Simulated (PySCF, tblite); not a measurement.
# C3H5BCl2F2: geometry, infrared bands and NMR shifts

What infrared bands and NMR shifts should C3H5BCl2F2 (`FB(F)CCC(Cl)Cl`) show?

Computed with tblite 0.8.0 and PySCF 2.14.0, with density-fitted response routines of our own, on a single molecule in the gas phase. Atoms count from 0, in the outputs and in this text.

## Step 1: The molecule as given

13 atoms, charge 0, multiplicity 1; geometry from: force field or distance geometry start.

Bonds of the start (Å): F0–B1 1.46, B1–F2 1.48, B1–C3 1.60, C3–C4 1.50, C4–C5 1.51, C5–Cl6 1.77, C5–Cl7 1.76, C3–H8 1.07, C3–H9 1.12, C4–H10 1.11, C4–H11 1.13, C5–H12 1.14.

## Step 2: Optimising the geometry with GFN2-xTB

Job settings and geometry (Å):

```
{"job": {"kind": "relax", "xc": "GFN2-xTB", "basis": "xTB"}, "charge": 0, "multiplicity": 1}
F      2.170000     2.266800    -0.262900
B      1.965200     0.830800    -0.117700
F      2.141700     0.362900     1.275000
C      0.687300     0.207900    -0.853700
C     -0.309500    -0.129500     0.221700
C     -1.603400    -0.733100    -0.270500
Cl    -2.488100     0.312100    -1.384600
Cl    -1.433000    -2.325500    -0.988800
H      0.392400     0.928900    -1.589200
H      1.053800    -0.744800    -1.319300
H     -0.522900     0.747200     0.866000
H      0.195300    -0.885400     0.885200
H     -2.253200    -0.837900     0.659900
```

Run with:

```
> OMP_NUM_THREADS=1 python probes_run.py task.json out
```

One launch serves the whole session: the jobs run in the order shown.

Standard output:

```text
step      E/eV     max force
  0    -784.28155    4.609
  1    -785.00581    2.714
  2    -785.24223    2.933
  3    -785.35888    0.813
  4    -785.39946    0.575
  5    -785.44462    0.628
  6    -785.45817    0.507
  7    -785.47637    0.370
  8    -785.48632    0.352
  9    -785.49899    0.291
 10    -785.50938    0.282
 11    -785.51947    0.249
 12    -785.52831    0.227
 13    -785.53801    0.277
 14    -785.54990    0.338
 15    -785.56223    0.291
 16    -785.57087    0.191
 17    -785.57670    0.233
 18    -785.58261    0.237
 19    -785.58853    0.194
 20    -785.59378    0.187
 21    -785.59808    0.156
 22    -785.60172    0.153
 23    -785.60496    0.147
 24    -785.60763    0.115
 25    -785.60964    0.128
 26    -785.61126    0.133
 27    -785.61265    0.093
 28    -785.61375    0.102
 29    -785.61460    0.087
 30    -785.61530    0.072
 31    -785.61587    0.075
 32    -785.61634    0.051
 33    -785.61671    0.056
 34    -785.61710    0.054
 35    -785.61757    0.057
 36    -785.61808    0.058
 37    -785.61857    0.068
 38    -785.61905    0.068
 39    -785.61966    0.069
 40    -785.62056    0.104
 41    -785.62186    0.116
 42    -785.62335    0.097
 43    -785.62478    0.099
 44    -785.62629    0.136
 45    -785.62843    0.176
 46    -785.63039    0.147
 47    -785.63178    0.095
 48    -785.63273    0.127
 49    -785.63353    0.088
 50    -785.63485    0.091
 51    -785.63594    0.092
 52    -785.63715    0.073
 53    -785.63799    0.097
 54    -785.63847    0.136
 55    -785.63968    0.080
 56    -785.64042    0.064
 57    -785.64088    0.053
 58    -785.64113    0.050
 59    -785.64164    0.070
 60    -785.64215    0.079
 61    -785.64259    0.060
 62    -785.64290    0.053
 63    -785.64322    0.054
 64    -785.64370    0.078
 65    -785.64445    0.122
 66    -785.64548    0.140
 67    -785.64650    0.114
 68    -785.64722    0.088
 69    -785.64764    0.054
 70    -785.64786    0.087
 71    -785.64813    0.078
 72    -785.64844    0.056
 73    -785.64904    0.049
 74    -785.64932    0.068
 75    -785.65003    0.076
 76    -785.65033    0.046
 77    -785.65048    0.028
 78    -785.65055    0.026
 79    -785.65062    0.026
 80    -785.65073    0.034
 81    -785.65081    0.027
 82    -785.65085    0.015
 83    -785.65088    0.013
 84    -785.65091    0.018
 85    -785.65094    0.023
 86    -785.65099    0.021
 87    -785.65103    0.017
 88    -785.65108    0.022
 89    -785.65115    0.026
 90    -785.65127    0.039
 91    -785.65142    0.042
 92    -785.65157    0.037
 93    -785.65172    0.039
 94    -785.65190    0.042
 95    -785.65219    0.047
 96    -785.65260    0.062
 97    -785.65304    0.061
 98    -785.65335    0.040
 99    -785.65344    0.101
100    -785.65361    0.053
101    -785.65373    0.041
102    -785.65391    0.039
103    -785.65397    0.033
104    -785.65403    0.032
105    -785.65412    0.021
106    -785.65423    0.026
107    -785.65437    0.037
108    -785.65449    0.035
109    -785.65456    0.034
110    -785.65463    0.034
111    -785.65471    0.017
112    -785.65478    0.040
113    -785.65487    0.021
114    -785.65491    0.016
115    -785.65493    0.006
```

Along the way: (not every step is listed)

| step | energy from step 0 (eV) | largest force (eV/Å) |
| --- | --- | --- |
| 0 | 0.0000 | 4.6086 |
| 1 | -0.7243 | 2.7139 |
| 2 | -0.9607 | 2.9330 |
| 3 | -1.0773 | 0.8130 |
| 4 | -1.1179 | 0.5751 |
| 5 | -1.1631 | 0.6275 |
| 6 | -1.1766 | 0.5073 |
| 7 | -1.1948 | 0.3697 |
| 8 | -1.2048 | 0.3516 |
| 18 | -1.3011 | 0.2370 |
| 28 | -1.3322 | 0.1018 |
| 38 | -1.3375 | 0.0676 |
| 48 | -1.3512 | 0.1266 |
| 58 | -1.3596 | 0.0501 |
| 68 | -1.3657 | 0.0882 |
| 78 | -1.3690 | 0.0263 |
| 88 | -1.3695 | 0.0217 |
| 98 | -1.3718 | 0.0404 |
| 108 | -1.3729 | 0.0352 |
| 110 | -1.3731 | 0.0341 |
| 111 | -1.3732 | 0.0170 |
| 112 | -1.3732 | 0.0403 |
| 113 | -1.3733 | 0.0210 |
| 114 | -1.3734 | 0.0157 |
| 115 | -1.3734 | 0.0060 |

Close pairs (by a distance rule), those that changed most:

| bond | before (Å) | after (Å) | change (Å) |
| --- | --- | --- | --- |
| B1–F2 | 1.480 | 1.317 | -0.162 |
| F0–B1 | 1.458 | 1.316 | -0.142 |
| C5–H12 | 1.140 | 1.092 | -0.048 |
| C4–H11 | 1.125 | 1.092 | -0.034 |
| C3–H9 | 1.122 | 1.094 | -0.028 |
| C3–C4 | 1.505 | 1.532 | +0.027 |
| C5–Cl7 | 1.755 | 1.781 | +0.026 |
| B1–C3 | 1.601 | 1.577 | -0.024 |

The end geometry stands in the next job.

## Step 3: Vibrational analysis with GFN2-xTB

Job settings and geometry (Å):

```
{"job": {"kind": "ir", "xc": "GFN2-xTB", "basis": "xTB"}, "charge": 0, "multiplicity": 1}
F      2.900860     1.445116    -0.770033
B      1.925073     0.956229    -0.034927
F      2.132068     1.052584     1.262547
C      0.629868     0.313997    -0.664557
C     -0.390805    -0.189024     0.360961
C     -1.621465    -0.807122    -0.281138
Cl    -2.478996     0.379790    -1.295076
Cl    -1.183182    -2.216224    -1.278377
H      0.147592     1.042072    -1.322577
H      0.919615    -0.514456    -1.316904
H     -0.718554     0.638505     0.992995
H      0.070242    -0.942065     1.002940
H     -2.336705    -1.158915     0.465170
```

Standard output:

```text
mode    cm-1     km/mol
  1      22.4      0.72
  2      53.2      1.93
  3     104.7      4.12
  4     111.7      1.41
  5     154.7      0.38
  6     259.2      2.21
  7     280.1      1.56
  8     363.5     14.90
  9     405.3     27.43
 10     439.7     13.94
 11     536.7     12.48
 12     627.1      7.74
 13     673.6      1.73
 14     751.5     73.68
 15     795.6      2.07
 16     935.9     16.84
 17     988.6      1.17
 18    1096.7     12.48
 19    1111.7      5.44
 20    1170.9     66.57
 21    1182.9      6.87
 22    1222.2     54.59
 23    1245.0      0.24
 24    1275.3    422.59
 25    1291.5    324.27
 26    1343.1    142.96
 27    1443.6      5.13
 28    1454.6     18.78
 29    2940.2      0.23
 30    2959.4      3.10
 31    2981.7      4.10
 32    2985.0     16.71
 33    2993.5      6.13
```

Which atoms move in the most intense modes:

| cm⁻¹ | km/mol | atoms |
| --- | --- | --- |
| 405 | 27.4 | B1 57 %, H9 14 %, H8 14 % |
| 752 | 73.7 | H8 19 %, H9 19 %, B1 17 %, C3 16 % |
| 1171 | 66.6 | H12 83 % |
| 1222 | 54.6 | H12 26 %, B1 19 %, H8 15 %, H9 15 % |
| 1275 | 422.6 | B1 66 %, F2 20 % |
| 1292 | 324.3 | B1 45 %, F0 12 %, H10 10 % |
| 1343 | 143.0 | C4 19 %, H11 17 %, H10 17 %, C3 16 % |
| 1455 | 18.8 | H11 46 %, H10 46 % |

## Step 4: Shielding tensors: PBE0/pcSseg-1

The job, as its differences from that of step 3:

```diff
@@ -1,2 +1,2 @@
-{"job": {"kind": "ir", "xc": "GFN2-xTB", "basis": "xTB"}, "charge": 0, "multiplicity": 1}
+{"job": {"kind": "nmr", "xc": "PBE0", "basis": "pcSseg-1"}, "charge": 0, "multiplicity": 1}
 F      2.900860     1.445116    -0.770033
```

Method: GIAO PBE0/pcSseg-1 NMR shielding, non-relativistic, gas phase.

Standard output:

```text
coarse grid: 12864 points
cycle   1  E = -1261.5180518245  dE =  8.957e-01  |g| = 7.041e-01  |ddm| = 3.205e+00
cycle   2  E = -1261.4398596884  dE =  7.819e-02  |g| = 1.001e+00  |ddm| = 1.095e+00
cycle   3  E = -1261.6106091246  dE = -1.707e-01  |g| = 7.404e-02  |ddm| = 6.550e-01
cycle   4  E = -1261.6116353672  dE = -1.026e-03  |g| = 3.777e-02  |ddm| = 8.906e-02
cycle   5  E = -1261.6119806688  dE = -3.453e-04  |g| = 7.999e-03  |ddm| = 3.926e-02
cycle   6  E = -1261.6119924042  dE = -1.174e-05  |g| = 2.451e-03  |ddm| = 8.412e-03
cycle   7  E = -1261.6119935204  dE = -1.116e-06  |g| = 6.495e-04  |ddm| = 2.172e-03
final grid: 118392 points
cycle   8  E = -1261.6645555913  dE = -6.751e-05  |g| = 7.188e-03  |ddm| = 2.192e-02
cycle   9  E = -1261.6645509465  dE =  4.645e-06  |g| = 7.929e-03  |ddm| = 1.144e-02
cycle  10  E = -1261.6645659287  dE = -1.498e-05  |g| = 1.433e-03  |ddm| = 7.305e-03
cycle  11  E = -1261.6645663429  dE = -4.142e-07  |g| = 3.564e-04  |ddm| = 1.622e-03
cycle  12  E = -1261.6645663718  dE = -2.889e-08  |g| = 6.091e-05  |ddm| = 2.981e-04
cycle  13  E = -1261.6645663726  dE = -8.204e-10  |g| = 1.431e-05  |ddm| = 6.577e-05
converged SCF energy = -1261.6645663726

GIAO shielding tensors (ppm)
atom      isotropic    diamagn.    paramagn.     s11        s22        s33       span
  0 F      237.224     464.795    -227.571     57.124    292.486    362.060    304.936
  1 B       71.050     191.231    -120.181     42.756     78.688     91.708     48.952
  2 F      240.825     469.344    -228.520     53.920    294.382    374.172    320.253
  3 C      179.359     253.437     -74.078    173.484    174.773    189.820     16.337
  4 C      147.578     247.215     -99.637    128.570    142.152    172.012     43.443
  5 C       97.410     244.547    -147.137     62.221    109.484    120.524     58.304
  6 Cl     701.039    1145.715    -444.676    382.506    688.017   1032.594    650.088
  7 Cl     701.139    1145.719    -444.581    382.419    688.266   1032.730    650.311
  8 H       29.913      29.552       0.360     23.588     31.600     34.550     10.962
  9 H       29.912      29.549       0.363     23.593     31.607     34.536     10.943
 10 H       29.707      30.585      -0.878     24.522     29.205     35.394     10.873
 11 H       29.702      30.591      -0.889     24.500     29.213     35.394     10.895
 12 H       25.420      28.054      -2.634     21.738     24.308     30.214      8.476
```

Wall time 49 s (1 thread of Arm Neoverse N1, shared host); peak memory 0.79 GiB.

The references, computed at this level on geometries of the same kind, shield at (ppm): 1H TMS 31.72, 13C TMS 186.9, 19F CFCl3 170.9, 11B BF3·OEt2 100.1, 35Cl HCl 950. Their shielding less the atom's gives the shift. The references are single molecules in the gas phase, so shifts against H2O, NH3, PH3, H3PO4 or CFCl3 are not on the usual liquid scales and can be off by tens of ppm. Atoms listed in one row are averaged.

| atoms | environment | σ (ppm) | δ (ppm) | δ scaled to CDCl3 |
| --- | --- | --- | --- | --- |
| C5 | sp3 CH bonded to 2 Cl | 97.4 | 89.5 | 85.5 |
| C4 | sp3 CH2 | 147.6 | 39.3 | 36.5 |
| C3 | sp3 CH2 bonded to B | 179.4 | 7.6 | 5.5 |
| H12 | hydrogen on an sp3 CH bonded to 2 Cl | 25.42 | 6.30 | 6.04 |
| H10, H11 | hydrogen on an sp3 CH2 | 29.70 | 2.01 | 2.00 |
| H8, H9 | hydrogen on an sp3 CH2 bonded to B | 29.91 | 1.80 | 1.81 |
| F0, F2 | fluorine bonded to B | 239.0 | -68.1 | – |
| B1 | boron bonded to C, 2 F | 71.1 | 29.0 | – |
| Cl6, Cl7 | chlorine bonded to C | 701 | 249 | – |

The scaled column applies a straight-line fit of computed shieldings to shifts measured in CDCl3, with any fitted terms for Cl, Br or S neighbours, and one for carbons that bear F (root-mean-square error 0.16 ppm for H, 1.9 ppm for C).

Charges from the same density, by scheme (e):

| atoms | Mulliken | IAO | Hirshfeld | ESP fit |
| --- | --- | --- | --- | --- |
| F0, F2 | -0.28 | -0.31 | -0.14 | -0.33 |
| B1 | 0.77 | 0.74 | 0.33 | 0.84 |
| C3 | -0.50 | -0.47 | -0.16 | -0.50 |
| C4 | -0.18 | -0.25 | -0.08 | 0.13 |
| C5 | -0.23 | -0.09 | 0.04 | -0.39 |
| Cl6, Cl7 | -0.07 | -0.08 | -0.04 | -0.04 |

Mayer bond orders: F0–B1 1.14, B1–F2 1.12, B1–C3 0.99, C3–C4 1.00, C4–C5 0.99, C5–Cl6 1.00, C5–Cl7 1.00.

The fields below are evaluated on a grid from the run's orbitals.

Frontier orbitals at PBE0/pcSseg-1, with the share of their density that lies nearest to each atom:

| orbital | energy (eV) | lies on |
| --- | --- | --- |
| HOMO | -8.86 | Cl6, Cl7 about 48 % each |
| LUMO | -0.04 | C5 30 %; Cl6, Cl7 about 27 % each; H12 8 % |

ELF in a plane through or near 7 of the atoms.

Ten even steps from ' ' (0.00) to '@' (1.00):
```
                                                        
                                                        
                                                        
                ..                                      
          ..::==++==..                                  
          --**%%%%##--    ::----..    **%%**            
        ..==%%++++%%--  ..++****--  ++@@@@@@++          
          ::**######..  ::==--::++==##@@@@@@##          
            ::**##==::::====::==######@@@@@@==          
        ::::::::==::%%####@@++--@@==####%%==            
      ::**%%####::..@@++::##%%==##--..==--              
      ::##%%**%%====%%::======  ::==++--..              
      ::**%%::%%==::++====**==    ::::..                
        --##%%##::  ..==**++::                          
        ..--++==..    ..::..                            
            ....                                        
                                                        
                                                        
                                                        
                                                        
```
The map spans 11.6 Å across and 7.8 Å up, centred on the molecule. Atoms in the plane (x, y in Å): F0 (-3.2, -0.8), B1 (-2.2, 0.0), F2 (-2.5, 1.3), C3 (-0.7, -0.5), C4 (0.4, 0.6), C5 (1.8, 0.1), H12 (2.6, 0.9).

log10 of the density (e/Å³) in the same plane.

Values, 10 rows by 14 columns:
```
-4.0 -4.0 -4.0 -4.0 -4.0 -4.0 -4.0 -4.0 -4.0 -4.0 -4.0 -4.0 -4.0 -4.0
-4.0 -4.0 -4.0 -2.8 -2.4 -3.1 -3.1 -2.8 -2.9 -3.5 -3.8 -4.0 -4.0 -4.0
-4.0 -4.0 -2.7 -1.2 -0.7 -1.5 -2.0 -1.6 -1.8 -2.3 -2.4 -3.1 -4.0 -4.0
-4.0 -4.0 -1.9  0.0  1.8 -0.7 -1.0 -0.2 -0.6 -0.8 -0.7 -1.9 -3.5 -4.0
-4.0 -3.5 -1.8 -0.5  0.3 -0.5 -0.4  0.9  0.1  0.1  0.1 -1.6 -3.3 -4.0
-4.0 -2.5 -0.7  0.5  0.7  0.1  0.7  0.0 -0.1  0.6 -0.6 -1.8 -3.2 -4.0
-4.0 -2.4 -0.4  1.3 -0.3 -0.3  0.2 -0.5 -1.0 -0.5 -1.0 -1.8 -3.1 -4.0
-4.0 -3.4 -1.6 -0.8 -1.4 -1.5 -1.0 -1.4 -1.7 -1.3 -1.4 -2.2 -3.5 -4.0
-4.0 -4.0 -3.6 -3.0 -3.2 -2.8 -2.5 -2.7 -2.6 -2.2 -2.4 -3.1 -4.0 -4.0
-4.0 -4.0 -4.0 -4.0 -4.0 -4.0 -3.8 -3.9 -3.9 -3.5 -3.7 -4.0 -4.0 -4.0
```
The map spans 11.6 Å across and 7.8 Å up, centred on the molecule. Atoms in the plane (x, y in Å): F0 (-3.2, -0.8), B1 (-2.2, 0.0), F2 (-2.5, 1.3), C3 (-0.7, -0.5), C4 (0.4, 0.6), C5 (1.8, 0.1), H12 (2.6, 0.9).

On the surface of density 0.002 e/bohr³ the electrostatic potential runs from -0.67 V near F0 to 1.83 V near B1.

## Step 5: What came out

```
                                                                 quantity                  value
                                strongest single infrared mode (GFN2-xTB)  1275 cm⁻¹, 423 km/mol
                                             zero-point energy (GFN2-xTB)          51.8 kcal/mol
                                   13C shifts against TMS (PBE0/pcSseg-1)    89.5, 39.3, 7.6 ppm
   1H shifts against TMS (PBE0/pcSseg-1, means over atoms taken as alike)   6.30, 2.01, 1.80 ppm
19F shifts against CFCl3 (PBE0/pcSseg-1, means over atoms taken as alike)              -68.1 ppm
                              11B shifts against BF3·OEt2 (PBE0/pcSseg-1)               29.0 ppm
 35Cl shifts against HCl (PBE0/pcSseg-1, means over atoms taken as alike)                249 ppm
                                    surface potential, least and greatest     -0.67 V and 1.83 V
```

The optimisation took 115 steps and gained 1.373 eV; among the close pairs (by a distance rule), B1–F2 changed most, from 1.480 to 1.317 Å. All 33 modes are real, so the xTB geometry is a minimum. The strongest single mode, at 1275 cm⁻¹, moves mainly B1. GFN2-xTB is a fitted tight-binding method: band positions and strengths are rough. Its intensities can rank the bands wrongly. C5 stands next to heavy halogen, whose spin-orbit shielding this run leaves out, so the computed shift lies too far downfield, most of all for carbon beside Br or I. H12 (hydrogen on an sp3 CH bonded to 2 Cl) lies farthest downfield among hydrogen, at 6.30 ppm; its carbon carries Cl, which withdraws density. At PBE0/pcSseg-1: The largest span, 650 ppm, is at Cl6, Cl7, where the paramagnetic term is -445 ppm.
